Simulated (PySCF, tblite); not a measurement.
# B₂F₄: fragmentation of the cation

What do calculations give for the fragmentation of the cation of B₂F₄ (`FB(F)B(F)F`)?

Programs: tblite 0.8.0 and PySCF 2.14.0, with routines of our own; each step states its level. All values are computed. Atoms count from 0.

## 1. The starting structure

6 atoms, charge 0, multiplicity 1; geometry from: start built from the parent or by distance geometry.

## 2. Geometry optimisation with GFN2-xTB

What the job is given:

```
{"job": {"kind": "relax", "xc": "GFN2-xTB", "basis": "xTB"}, "charge": 0, "multiplicity": 1}
F      1.562200    -1.262800     0.022400
B      0.816900     0.005000     0.013000
F      1.570900     1.235400     0.110200
B     -0.830100     0.018300    -0.056600
F     -1.556700    -1.246900    -0.095700
F     -1.556900     1.254900    -0.036500
```

The run is started by

```console
> OMP_NUM_THREADS=1 python redox_run.py task.json out
```

The driver reads the jobs from task.json and runs them one after another.

Output:

```text
step      E/eV     max force
  0    -585.49366    4.088
  1    -586.42927    2.586
  2    -586.66445    2.851
  3    -586.79524    0.922
  4    -586.85882    0.529
  5    -586.88627    0.390
  6    -586.89082    0.226
  7    -586.89992    0.253
  8    -586.90358    0.162
  9    -586.90457    0.046
 10    -586.90463    0.019
 11    -586.90465    0.016
 12    -586.90468    0.024
 13    -586.90472    0.030
 14    -586.90475    0.022
 15    -586.90476    0.008
```

Step by step:

```tsv
step	energy from step 0 (eV)	largest force (eV/Å)
0	0.0000	4.0877
1	-0.9356	2.5859
2	-1.1708	2.8506
3	-1.3016	0.9217
4	-1.3652	0.5292
5	-1.3926	0.3896
6	-1.3972	0.2262
7	-1.4063	0.2534
8	-1.4099	0.1619
9	-1.4109	0.0463
10	-1.4110	0.0188
11	-1.4110	0.0158
12	-1.4110	0.0236
13	-1.4111	0.0305
14	-1.4111	0.0223
15	-1.4111	0.0080
```

Distances of close pairs at the start and the end, largest changes first:

```tsv
bond	before (Å)	after (Å)	change (Å)
F0–B1	1.471	1.316	-0.155
B3–F4	1.460	1.316	-0.144
B1–F2	1.446	1.316	-0.131
B3–F5	1.435	1.316	-0.119
B1–B3	1.649	1.718	+0.070
```

The next job starts from the end point, and lists it.

## 3. Vibrational analysis with GFN2-xTB

What the job is given:

```
{"job": {"kind": "ir", "xc": "GFN2-xTB", "basis": "xTB"}, "charge": 0, "multiplicity": 1}
F      1.585591    -1.099947     0.021416
B      0.859086    -0.002904     0.029238
F      1.597030     1.084175     0.098894
B     -0.857499     0.006115    -0.043480
F     -1.591155    -1.084727    -0.100376
F     -1.586807     1.101269    -0.048840
```

Output:

```text
mode    cm-1     km/mol
  1     -24.3      0.00
  2     119.3      3.89
  3     252.6     63.00
  4     303.8      0.00
  5     361.1      0.03
  6     499.1     64.99
  7     564.5      0.00
  8     598.4      0.00
  9    1152.1    322.12
 10    1254.4      0.06
 11    1268.6    766.76
 12    1278.7      0.92
ZPE 45.918  H(298)-E 64.919  G(298)-E -31.417 kJ/mol  S 323.11 J/(mol K)
```

The strongest bands and the atoms that carry them (share of the mass-weighted mode):

```tsv
cm⁻¹	km/mol	atoms
119	3.9	F0 23 %, F4 23 %, F2 23 %, F5 23 %
253	63.0	B1 39 %, B3 39 %
499	65.0	F5 20 %, F4 20 %, F2 20 %, F0 20 %
1152	322.1	B3 29 %, B1 29 %, F4 11 %, F0 11 %
1254	0.1	B1 37 %, B3 37 %
1269	766.8	B3 36 %, B1 35 %
1279	0.9	B1 37 %, B3 36 %
```

## 4. Relaxing the molecule at PBE0-D3(BJ)/def2-SVP

The job, as its differences from that of step 3:

```diff
@@ -1,2 +1,2 @@
-{"job": {"kind": "ir", "xc": "GFN2-xTB", "basis": "xTB"}, "charge": 0, "multiplicity": 1}
+{"job": {"xc": "PBE0", "basis": "def2-SVP", "d3": "d3bj", "grid": 1, "kind": "geom"}, "charge": 0, "multiplicity": 1}
 F      1.585591    -1.099947     0.021416
```

Output:

```text
step   0  E = -448.50928399  max force = 0.016175
step   1  E = -448.50164317  max force = 0.044068
step   2  E = -448.50689300  max force = 0.032691
step   3  E = -448.51110178  max force = 0.008884
step   4  E = -448.51132946  max force = 0.006990
step   5  E = -448.51158991  max force = 0.001203
step   6  E = -448.51159314  max force = 0.000484
step   7  E = -448.51159740  max force = 0.000219
optimisation converged
```

Run time: 29 s. Hardware: 1 thread of Arm Neoverse N1, shared host.

The steps of the relaxation: (the energy doesn't fall at every step)

```tsv
step	energy from step 0 (eV)	largest force component (eV/Å)
0	0.0000	0.8318
1	0.2079	2.2661
2	0.0651	1.6810
3	-0.0495	0.4568
4	-0.0557	0.3594
5	-0.0627	0.0619
6	-0.0628	0.0249
7	-0.0630	0.0113
```

Distances of close pairs at the start and the end, largest changes first:

```tsv
bond	before (Å)	after (Å)	change (Å)
B1–B3	1.718	1.728	+0.010
B1–F2	1.316	1.317	+0.001
F0–B1	1.316	1.317	+0.001
B3–F4	1.316	1.317	+0.001
B3–F5	1.316	1.317	+0.001
```

Where it ended (Å):

```
F     0.1286   -1.2185    1.4632
B     0.0587   -0.0531    0.8545
F     0.0805    1.0224    1.6137
B    -0.0582    0.0564   -0.8665
F    -0.1524   -1.0220   -1.6160
F    -0.0593    1.2181   -1.4858
```

```tsv
at the end point	value
point group (found at 0.08 Å tolerance)	D2
rotational constants (GHz, main isotopes)	5.273, 2.534, 1.713
dipole moment (D)	0.01
```

## 5. Geometry optimisation with GFN2-xTB

This step treats B2F4+ (doublet), labelled `FB=[F+].F[B]F` (the label fixes atoms and charge, not where charge and spin sit).

What the job is given:

```
{"job": {"kind": "relax", "xc": "GFN2-xTB", "basis": "xTB"}, "charge": 1, "multiplicity": 2}
F      0.144800    -1.224600     1.457900
B      0.048000    -0.044400     0.831400
F      0.098000     1.014800     1.616900
B     -0.060700     0.071000    -0.887100
F     -0.155700    -1.025800    -1.604700
F     -0.070300     1.216400    -1.494600
```

Output:

```text
step      E/eV     max force
  0    -570.46063    4.056
  1    -570.76311    0.915
  2    -570.79744    0.676
  3    -570.84560    0.229
  4    -570.84670    0.160
  5    -570.84716    0.076
  6    -570.84778    0.085
  7    -570.84888    0.177
  8    -570.84965    0.132
  9    -570.84989    0.060
 10    -570.84993    0.021
 11    -570.84996    0.021
 12    -570.84998    0.021
 13    -570.85000    0.013
 14    -570.85001    0.007
```

Along the way:

```tsv
step	energy from step 0 (eV)	largest force (eV/Å)
0	0.0000	4.0559
1	-0.3025	0.9147
2	-0.3368	0.6760
3	-0.3850	0.2288
4	-0.3861	0.1598
5	-0.3865	0.0763
6	-0.3871	0.0849
7	-0.3882	0.1767
8	-0.3890	0.1322
9	-0.3893	0.0602
10	-0.3893	0.0214
11	-0.3893	0.0207
12	-0.3893	0.0208
13	-0.3894	0.0126
14	-0.3894	0.0073
```

Close pairs (by a distance rule), those that changed most:

```tsv
bond	before (Å)	after (Å)	change (Å)
B1–B3	1.726	1.970	+0.244
F0–B1	1.340	1.270	-0.070
B1–F2	1.320	1.270	-0.050
B3–F4	1.314	1.270	-0.044
B3–F5	1.297	1.269	-0.027
```

The end geometry stands in the next job.

## 6. Harmonic vibrations with GFN2-xTB

What the job is given:

```
{"job": {"kind": "ir", "xc": "GFN2-xTB", "basis": "xTB"}, "charge": 1, "multiplicity": 2}
F      0.138697    -1.233234     1.445479
B      0.072892    -0.058973     0.967020
F      0.090595     1.037368     1.606848
B     -0.071155     0.065633    -0.993700
F     -0.157560    -1.037658    -1.616158
F     -0.069265     1.234254    -1.489617
```

Output:

```text
mode    cm-1     km/mol
  1     -13.0      0.00
  2     111.2      5.92
  3     213.0      0.00
  4     250.1     14.92
  5     271.1     87.57
  6     449.9    139.40
  7     467.4      0.11
  8     480.2      0.00
  9    1154.4    229.94
 10    1167.8      0.03
 11    1571.2      0.67
 12    1596.9    666.13
ZPE 46.333  H(298)-E 66.518  G(298)-E -34.610 kJ/mol  S 339.19 J/(mol K)
```

The strongest bands and the atoms that carry them (share of the mass-weighted mode):

```tsv
cm⁻¹	km/mol	atoms
111	5.9	F2 24 %, F5 24 %, F0 24 %, F4 24 %
250	14.9	F0 18 %, F4 18 %, F5 18 %, F2 18 %
271	87.6	B3 35 %, B1 35 %
450	139.4	B3 17 %, B1 17 %, F5 17 %, F4 17 %
467	0.1	B1 45 %, B3 45 %
1154	229.9	B3 22 %, B1 21 %, F4 14 %, F5 14 %
1571	0.7	B1 37 %, B3 36 %
1597	666.1	B3 37 %, B1 36 %
```

## 7. Relaxing the molecule at PBE0-D3(BJ)/def2-SVP

This step treats B₂F₄+ (doublet), labelled `FB=[F+].F[B]F` (the label fixes atoms and charge, not where charge and spin sit).

What the job is given:

```
{"job": {"xc": "PBE0", "basis": "def2-SVP", "d3": "d3bj", "grid": 1, "kind": "geom"}, "charge": 1, "multiplicity": 2}
F      0.128602    -1.218462     1.463164
B      0.058702    -0.053096     0.854460
F      0.080542     1.022425     1.613735
B     -0.058193     0.056372    -0.866522
F     -0.152437    -1.021955    -1.616010
F     -0.059258     1.218125    -1.485806
```

Output:

```text
step   0  E = -448.04423011  max force = 0.131686
step   1  E = -448.07498765  max force = 0.078807
step   2  E = -448.08604080  max force = 0.033002
step   3  E = -448.08966787  max force = 0.008158
step   4  E = -448.09021942  max force = 0.003556
step   5  E = -448.09030745  max force = 0.001588
step   6  E = -448.09032567  max force = 0.001069
step   7  E = -448.09032543  max force = 0.000377
optimisation converged
```

It took 47 s on 1 thread of Arm Neoverse N1, shared host.

The steps of the relaxation:

```tsv
step	energy from step 0 (eV)	largest force component (eV/Å)
0	0.0000	6.7716
1	-0.8370	4.0524
2	-1.1377	1.6970
3	-1.2364	0.4195
4	-1.2514	0.1829
5	-1.2538	0.0817
6	-1.2543	0.0550
7	-1.2543	0.0194
```

Close pairs (by a distance rule), those that changed most:

```tsv
bond	before (Å)	after (Å)	change (Å)
B1–B3	1.728	2.069	+0.341
F0–B1	1.317	1.265	-0.052
B3–F4	1.317	1.265	-0.052
B1–F2	1.317	1.265	-0.051
B3–F5	1.317	1.265	-0.051
```

Final coordinates:

```
F     0.0155   -1.1771    1.4785
B     0.0124    0.0050    1.0287
F     0.0199    1.1917    1.4677
B    -0.0138   -0.0041   -1.0403
F    -0.0139   -1.1901   -1.4807
F    -0.0223    1.1780   -1.4908
```

```tsv
at the end point	value
point group (found at 0.08 Å tolerance)	D2h
rotational constants (GHz, main isotopes)	4.742, 2.661, 1.705
⟨S²⟩	0.752
```

## 8. Single point (B₂F₄): wB97X-D3(BJ)/def2-TZVP

Geometry: PBE0-D3(BJ)/def2-SVP.

What the job is given:

```
{"job": {"kind": "sp", "xc": "wB97X", "basis": "def2-TZVP", "d3": "d3bj", "grid": 2}, "charge": 0, "multiplicity": 1}
F      0.128602    -1.218462     1.463164
B      0.058702    -0.053096     0.854460
F      0.080542     1.022425     1.613735
B     -0.058193     0.056372    -0.866522
F     -0.152437    -1.021955    -1.616010
F     -0.059258     1.218125    -1.485806
```

Output:

```text
coarse grid: 6520 points
cycle   1  E = -449.3864166544  dE =  7.987e-01  |g| = 9.519e-01  |ddm| = 1.970e+00
cycle   2  E = -449.3829820212  dE =  3.435e-03  |g| = 1.106e+00  |ddm| = 8.907e-01
cycle   3  E = -449.5483623533  dE = -1.654e-01  |g| = 4.521e-02  |ddm| = 4.206e-01
cycle   4  E = -449.5489433385  dE = -5.810e-04  |g| = 1.337e-02  |ddm| = 5.621e-02
cycle   5  E = -449.5489982554  dE = -5.492e-05  |g| = 1.605e-03  |ddm| = 1.790e-02
cycle   6  E = -449.5489996640  dE = -1.409e-06  |g| = 2.772e-04  |ddm| = 2.450e-03
final grid: 68832 points
cycle   7  E = -449.5534739089  dE = -1.774e-04  |g| = 1.362e-02  |ddm| = 5.147e-02
cycle   8  E = -449.5534714810  dE =  2.428e-06  |g| = 1.395e-02  |ddm| = 1.023e-02
cycle   9  E = -449.5534956694  dE = -2.419e-05  |g| = 4.617e-04  |ddm| = 4.980e-03
cycle  10  E = -449.5534957063  dE = -3.684e-08  |g| = 1.046e-04  |ddm| = 3.622e-04
cycle  11  E = -449.5534957082  dE = -1.951e-09  |g| = 1.968e-05  |ddm| = 7.938e-05
converged SCF energy = -449.5534957082
```

Run time: 12 s. Hardware: 1 thread of Arm Neoverse N1, shared host; peak memory 0.63 GiB.

## 9. Single point (B2F4+ (doublet)): wB97X-D3(BJ)/def2-TZVP

Geometry: PBE0-D3(BJ)/def2-SVP, that of another charge or spin state.

What the job is given:

```
{"job": {"kind": "sp", "xc": "wB97X", "basis": "def2-TZVP", "d3": "d3bj", "grid": 2}, "charge": 1, "multiplicity": 2}
F      0.128602    -1.218462     1.463164
B      0.058702    -0.053096     0.854460
F      0.080542     1.022425     1.613735
B     -0.058193     0.056372    -0.866522
F     -0.152437    -1.021955    -1.616010
F     -0.059258     1.218125    -1.485806
```

Output:

```text
final grid: 68832 points
cycle   1  E = -449.0707050426  dE = -3.232e-02  |g| = 1.053e-01  |ddm| = 3.748e-01
cycle   2  E = -449.0739381060  dE = -3.233e-03  |g| = 4.023e-02  |ddm| = 9.343e-02
cycle   3  E = -449.0744568071  dE = -5.187e-04  |g| = 8.438e-03  |ddm| = 3.128e-02
cycle   4  E = -449.0744856028  dE = -2.880e-05  |g| = 5.344e-03  |ddm| = 5.656e-03
cycle   5  E = -449.0745008428  dE = -1.524e-05  |g| = 7.935e-04  |ddm| = 4.181e-03
cycle   6  E = -449.0745023519  dE = -1.509e-06  |g| = 3.410e-04  |ddm| = 1.316e-03
cycle   7  E = -449.0745025979  dE = -2.460e-07  |g| = 1.281e-04  |ddm| = 6.788e-04
cycle   8  E = -449.0745026189  dE = -2.097e-08  |g| = 8.966e-05  |ddm| = 1.774e-04
cycle   9  E = -449.0745026245  dE = -5.601e-09  |g| = 9.522e-06  |ddm| = 1.021e-04
converged SCF energy = -449.0745026245
```

Run time: 21 s. Hardware: 1 thread of Arm Neoverse N1, shared host; peak memory 0.67 GiB.

## 10. Single point (B2F4): wB97X-D3(BJ)/def2-TZVP

Geometry: PBE0-D3(BJ)/def2-SVP, that of another charge or spin state.

What the job is given:

```
{"job": {"kind": "sp", "xc": "wB97X", "basis": "def2-TZVP", "d3": "d3bj", "grid": 2}, "charge": 0, "multiplicity": 1}
F      0.015520    -1.177101     1.478497
B      0.012444     0.005047     1.028661
F      0.019915     1.191655     1.467694
B     -0.013782    -0.004123    -1.040326
F     -0.013878    -1.190060    -1.480721
F     -0.022253     1.177997    -1.490781
```

Output:

```text
coarse grid: 6520 points
cycle   1  E = -449.3378609230  dE =  9.279e-01  |g| = 8.873e-01  |ddm| = 1.985e+00
cycle   2  E = -449.3505423556  dE = -1.268e-02  |g| = 9.743e-01  |ddm| = 8.053e-01
cycle   3  E = -449.4748192453  dE = -1.243e-01  |g| = 4.386e-02  |ddm| = 3.355e-01
cycle   4  E = -449.4755226113  dE = -7.034e-04  |g| = 1.359e-02  |ddm| = 6.246e-02
cycle   5  E = -449.4755984884  dE = -7.588e-05  |g| = 2.236e-03  |ddm| = 2.079e-02
cycle   6  E = -449.4756028969  dE = -4.409e-06  |g| = 4.811e-04  |ddm| = 4.938e-03
final grid: 68832 points
cycle   7  E = -449.4888368545  dE = -1.996e-04  |g| = 9.104e-03  |ddm| = 4.915e-02
cycle   8  E = -449.4888374117  dE = -5.572e-07  |g| = 8.316e-03  |ddm| = 6.470e-03
cycle   9  E = -449.4888459113  dE = -8.500e-06  |g| = 6.983e-04  |ddm| = 2.876e-03
cycle  10  E = -449.4888459850  dE = -7.368e-08  |g| = 5.875e-05  |ddm| = 4.579e-04
cycle  11  E = -449.4888459867  dE = -1.706e-09  |g| = 2.200e-05  |ddm| = 1.062e-04
converged SCF energy = -449.4888459867
```

Run time: 12 s. Hardware: 1 thread of Arm Neoverse N1, shared host; peak memory 0.63 GiB.

## 11. Single point (B₂F₄+ (doublet), FB=[F+].F[B]F): wB97X-D3(BJ)/def2-TZVP

Geometry: PBE0-D3(BJ)/def2-SVP.

What the job is given:

```
{"job": {"kind": "sp", "xc": "wB97X", "basis": "def2-TZVP", "d3": "d3bj", "grid": 2}, "charge": 1, "multiplicity": 2}
F      0.015520    -1.177101     1.478497
B      0.012444     0.005047     1.028661
F      0.019915     1.191655     1.467694
B     -0.013782    -0.004123    -1.040326
F     -0.013878    -1.190060    -1.480721
F     -0.022253     1.177997    -1.490781
```

Output:

```text
final grid: 68832 points
cycle   1  E = -449.1198188721  dE = -3.475e-02  |g| = 1.003e-01  |ddm| = 3.732e-01
cycle   2  E = -449.1227786493  dE = -2.960e-03  |g| = 4.849e-02  |ddm| = 9.408e-02
cycle   3  E = -449.1234599445  dE = -6.813e-04  |g| = 1.930e-02  |ddm| = 3.324e-02
cycle   4  E = -449.1235654029  dE = -1.055e-04  |g| = 3.574e-03  |ddm| = 8.004e-03
cycle   5  E = -449.1235773114  dE = -1.191e-05  |g| = 5.659e-04  |ddm| = 5.221e-03
cycle   6  E = -449.1235780013  dE = -6.899e-07  |g| = 1.683e-04  |ddm| = 1.161e-03
cycle   7  E = -449.1235780473  dE = -4.607e-08  |g| = 4.225e-05  |ddm| = 3.063e-04
cycle   8  E = -449.1235780502  dE = -2.845e-09  |g| = 1.208e-05  |ddm| = 8.314e-05
converged SCF energy = -449.1235780502
```

Wall time 19 s (1 thread of Arm Neoverse N1, shared host); peak memory 0.67 GiB.

## 12. Geometry optimisation with GFN2-xTB

This step treats BF2+, `FB=[F+]`.

What the job is given:

```
{"job": {"kind": "relax", "xc": "GFN2-xTB", "basis": "xTB"}, "charge": 1, "multiplicity": 1}
F      0.144800    -1.224600     1.457900
B      0.048000    -0.044400     0.831400
F      0.098000     1.014800     1.616900
```

Output:

```text
step      E/eV     max force
  0    -275.80043    7.156
  1    -276.60062    2.150
  2    -276.83127    2.455
  3    -277.25816    3.373
  4    -277.33547    2.044
  5    -277.38624    0.638
  6    -277.42089    0.709
  7    -277.42591    0.098
  8    -277.42623    0.009
```

Along the way:

```tsv
step	energy from step 0 (eV)	largest force (eV/Å)
0	0.0000	7.1557
1	-0.8002	2.1504
2	-1.0308	2.4546
3	-1.4577	3.3727
4	-1.5350	2.0440
5	-1.5858	0.6384
6	-1.6205	0.7085
7	-1.6255	0.0984
8	-1.6258	0.0092
```

Close pairs (by a distance rule), those that changed most:

```tsv
bond	before (Å)	after (Å)	change (Å)
F0–B1	1.340	1.219	-0.121
B1–F2	1.320	1.219	-0.101
```

The next job starts from the end point, and lists it.

## 13. Harmonic vibrations with GFN2-xTB

What the job is given:

```
{"job": {"kind": "ir", "xc": "GFN2-xTB", "basis": "xTB"}, "charge": 1, "multiplicity": 1}
F      0.122764    -1.300723     1.219522
B      0.096889    -0.084712     1.301628
F      0.071155     1.131226     1.385103
```

Output:

```text
mode    cm-1     km/mol
  1     358.2    105.59
  2     358.2    105.59
  3    1049.1      0.00
  4    2142.8    623.10
ZPE 23.376  H(298)-E 33.983  G(298)-E -32.846 kJ/mol  S 224.15 J/(mol K)
```

The strongest bands and the atoms that carry them (share of the mass-weighted mode):

```tsv
cm⁻¹	km/mol	atoms
358	105.6	B1 78 %, F0 11 %, F2 11 %
358	105.6	B1 78 %, F0 11 %, F2 11 %
2143	623.1	B1 78 %, F0 11 %, F2 11 %
```

## 14. Geometry optimisation at PBE0-D3(BJ)/def2-SVP

This step treats BF₂+, `FB=[F+]`.

What the job is given:

```
{"job": {"xc": "PBE0", "basis": "def2-SVP", "d3": "d3bj", "grid": 1, "kind": "geom"}, "charge": 1, "multiplicity": 1}
F      0.122764    -1.300723     1.219522
B      0.096889    -0.084712     1.301628
F      0.071155     1.131226     1.385103
```

Output:

```text
step   0  E = -223.85195136  max force = 0.011625
step   1  E = -223.85213624  max force = 0.000327
step   2  E = -223.85215820  max force = 0.001887
step   3  E = -223.85216799  max force = 0.000427
step   4  E = -223.85215496  max force = 0.002515
step   5  E = -223.85216598  max force = 0.000958
step   6  E = -223.85216818  max force = 0.000121
optimisation converged
```

It took 4.5 s on 1 thread of Arm Neoverse N1, shared host.

Relaxation path:

```tsv
step	energy from step 0 (eV)	largest force component (eV/Å)
0	0.0000	0.5978
1	-0.0050	0.0168
2	-0.0056	0.0970
3	-0.0059	0.0220
4	-0.0055	0.1293
5	-0.0058	0.0493
6	-0.0059	0.0062
```

Close pairs (by a distance rule), those that changed most:

```tsv
bond	before (Å)	after (Å)	change (Å)
F0–B1	1.219	1.227	+0.008
B1–F2	1.219	1.227	+0.008
```

The final coordinates are the input of the step that follows.

```tsv
at the end point	value
point group (found at 0.08 Å tolerance)	Dinfh
rotational constants (GHz, main isotopes)	8.839, 8.839
```

## 15. Single point (BF₂+, FB=[F+], multiplicity 1): wB97X-D3(BJ)/def2-TZVP

Geometry: PBE0-D3(BJ)/def2-SVP.

What the job is given:

```
{"job": {"kind": "sp", "xc": "wB97X", "basis": "def2-TZVP", "d3": "d3bj", "grid": 2}, "charge": 1, "multiplicity": 1}
F      0.255222    -1.292078     1.157311
B      0.096540    -0.084379     1.302290
F     -0.062137     1.123318     1.447294
```

Output:

```text
coarse grid: 3264 points
cycle   1  E = -224.2739529911  dE =  8.586e-01  |g| = 6.258e-01  |ddm| = 1.553e+00
cycle   2  E = -224.3157078175  dE = -4.175e-02  |g| = 5.898e-01  |ddm| = 6.574e-01
cycle   3  E = -224.3627063686  dE = -4.700e-02  |g| = 9.678e-02  |ddm| = 2.434e-01
cycle   4  E = -224.3638752451  dE = -1.169e-03  |g| = 1.012e-02  |ddm| = 3.540e-02
cycle   5  E = -224.3639270115  dE = -5.177e-05  |g| = 2.080e-03  |ddm| = 1.661e-02
cycle   6  E = -224.3639293659  dE = -2.354e-06  |g| = 3.281e-04  |ddm| = 2.426e-03
final grid: 34416 points
cycle   7  E = -224.3732921194  dE = -9.193e-05  |g| = 5.403e-03  |ddm| = 3.261e-02
cycle   8  E = -224.3732928049  dE = -6.855e-07  |g| = 4.627e-03  |ddm| = 3.601e-03
cycle   9  E = -224.3732955451  dE = -2.740e-06  |g| = 7.922e-04  |ddm| = 1.722e-03
cycle  10  E = -224.3732956477  dE = -1.025e-07  |g| = 7.328e-05  |ddm| = 3.871e-04
cycle  11  E = -224.3732956509  dE = -3.270e-09  |g| = 9.872e-06  |ddm| = 9.061e-05
converged SCF energy = -224.3732956509
```

It took 1.8 s on 1 thread of Arm Neoverse N1, shared host.

## 16. Single point (BF2 radical, F[B]F): wB97X-D3(BJ)/def2-TZVP

Geometry: PBE0-D3(BJ)/def2-SVP.

What the job is given:

```
{"job": {"kind": "sp", "xc": "wB97X", "basis": "def2-TZVP", "d3": "d3bj", "grid": 2}, "charge": 0, "multiplicity": 2}
B      0.341216     0.076342    -1.253978
F     -0.311077    -1.049958    -1.368640
F     -0.277048     1.221069    -1.370718
```

Output:

```text
coarse grid: 3264 points
cycle   1  E = -224.6066186629  dE =  3.183e-01  |g| = 4.491e-01  |ddm| = 1.051e+00
cycle   2  E = -224.6169105466  dE = -1.029e-02  |g| = 5.050e-01  |ddm| = 4.172e-01
cycle   3  E = -224.6864856151  dE = -6.958e-02  |g| = 3.207e-02  |ddm| = 1.761e-01
cycle   4  E = -224.6875302732  dE = -1.045e-03  |g| = 1.158e-02  |ddm| = 4.584e-02
cycle   5  E = -224.6877520667  dE = -2.218e-04  |g| = 3.438e-03  |ddm| = 2.421e-02
cycle   6  E = -224.6877747801  dE = -2.271e-05  |g| = 6.347e-04  |ddm| = 8.701e-03
cycle   7  E = -224.6877754817  dE = -7.017e-07  |g| = 2.325e-04  |ddm| = 1.875e-03
final grid: 34416 points
cycle   8  E = -224.6908969746  dE = -8.825e-05  |g| = 6.690e-03  |ddm| = 1.835e-02
cycle   9  E = -224.6908957684  dE =  1.206e-06  |g| = 6.883e-03  |ddm| = 4.565e-03
cycle  10  E = -224.6909075755  dE = -1.181e-05  |g| = 2.074e-04  |ddm| = 2.269e-03
cycle  11  E = -224.6909075920  dE = -1.650e-08  |g| = 4.444e-05  |ddm| = 1.854e-04
cycle  12  E = -224.6909075930  dE = -9.336e-10  |g| = 1.963e-05  |ddm| = 5.438e-05
converged SCF energy = -224.6909075930
```

It took 3.3 s on 1 thread of Arm Neoverse N1, shared host.

[end of part 1 of 2]
